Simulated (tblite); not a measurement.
## SiGe: one setting at a time in tblite

Simulated with tblite 0.8.0. This is a test of settings. The cell was built from a prototype and was relaxed with r2SCAN in plane waves (unnamed code). Not every such cell is a known phase. All runs are without spin polarisation.

It is trigonal, R-3m (No. 166); a = 3.924 Å, c = 19.201 Å in the conventional setting, 21.34 Å³ an atom. Si is surrounded by 1 Si at 2.35 Å and 3 Ge at 2.40 Å; Ge is surrounded by 3 Si at 2.40 Å and 1 Ge at 2.46 Å.

The base run uses GFN2-xTB on a cluster of 108 atoms.

```python
import json
from ase import Atoms
from ase.build import make_supercell
from ase.units import Bohr, GPa, Hartree
from tblite.interface import Calculator

atoms = Atoms(['Si', 'Ge', 'Ge', 'Si'],
              cell=[[1.96200066, 1.13276161, 6.40033583], [-1.96200066, 1.13276161, 6.40033583], [0.0, -2.26552322, 6.40033583]],
              scaled_positions=[[0.438830875, 0.438830875, 0.438830875], [0.935973603, 0.935973603, 0.935973603], [0.064026397, 0.064026397, 0.064026397], [0.561169125, 0.561169125, 0.561169125]],
              pbc=True)
cluster = make_supercell(atoms, [[3, -3, 0], [0, 3, -3], [1, 1, 1]])
calc = Calculator('GFN2-xTB', cluster.numbers, cluster.positions / Bohr, lattice=cluster.cell[:] / Bohr, periodic=cluster.pbc)
calc.set('temperature', 0.02 / Hartree)
calc.set('max-iter', 150)
res = calc.singlepoint()
levels = res.get('orbital-energies') * Hartree
nv = round(res.get('orbital-occupations').sum() / 2)
cells = len(cluster) // len(atoms)
out = {'energy_per_cell': res.get('energy') * Hartree / cells, 'homo': levels[nv - 1], 'lumo': levels[nv],
       'stress': (-res.get('virial') * Hartree / cluster.get_volume() / GPa).tolist(), 'charges': res.get('charges')[:len(atoms)].tolist(), 'electrons': 2 * nv / cells}
json.dump(out, open('results.json', 'w'))
for key, value in out.items():
    print(key, value)
```

Command: `python run.py`. It took 17 s on 1 thread of Arm Neoverse V1 (shared host), peak memory 0.22 GiB.

It converged with a gap of 1.71 eV and a pressure of -2.18 GPa (positive in compression). xTB was fitted to molecules, so gaps, charges and pressures of solids can be far off.

Each further run moved one setting: accuracy (scale of the thresholds); temperature (electronic temperature in eV); max-iter (limit on cycles); cluster (size of the cluster in conventional cells). Changes are from the base run, which isn't itself converged in every setting; energies of another Hamiltonian, functional, basis or charge aren't compared, and those at a high electronic temperature are mostly its entropy term.

```csv
setting,how it ended,gap change (eV),energy change (meV/atom),pressure change (GPa),time (s)
accuracy = 10.0,converged,0.00,0.0,0.00,14
accuracy = 0.01,converged,0.00,0.0,0.00,22
temperature = 0.1,converged,0.00,0.0,0.00,16
max-iter = 5 (poor on purpose),not converged,–,–,–,11
cluster = 1x1x1 (poor on purpose),converged,0.19,3637.1,19.08,1.7
```

accuracy = 10.0 changes nothing that matters here. accuracy = 0.01 changes nothing that matters here. temperature = 0.1 changes nothing that matters here. With max-iter = 5 the cycle ended unconverged.

The end of the log, shortened, for max-iter = 5:

```
------------------------------------------------------------
  cycle        total energy    energy error   density error
------------------------------------------------------------
      1     -182.6161218399  -1.8351886E+02   2.5512578E-01
      2     -123.8964461006   5.8719676E+01   5.3564088E-01
      3     -198.3165773472  -7.4420131E+01   7.8399216E-02
      4     -197.9361233913   3.8045396E-01   5.3914812E-02
      5     -198.2644101037  -3.2828671E-01   2.7784792E-02
------------------------------------------------------------
 total:                                  10.459 sec
tblite.exceptions.TBLiteRuntimeError: SCF not converged in 5 cycles
```

The runs are scalar-relativistic, without spin-orbit coupling.
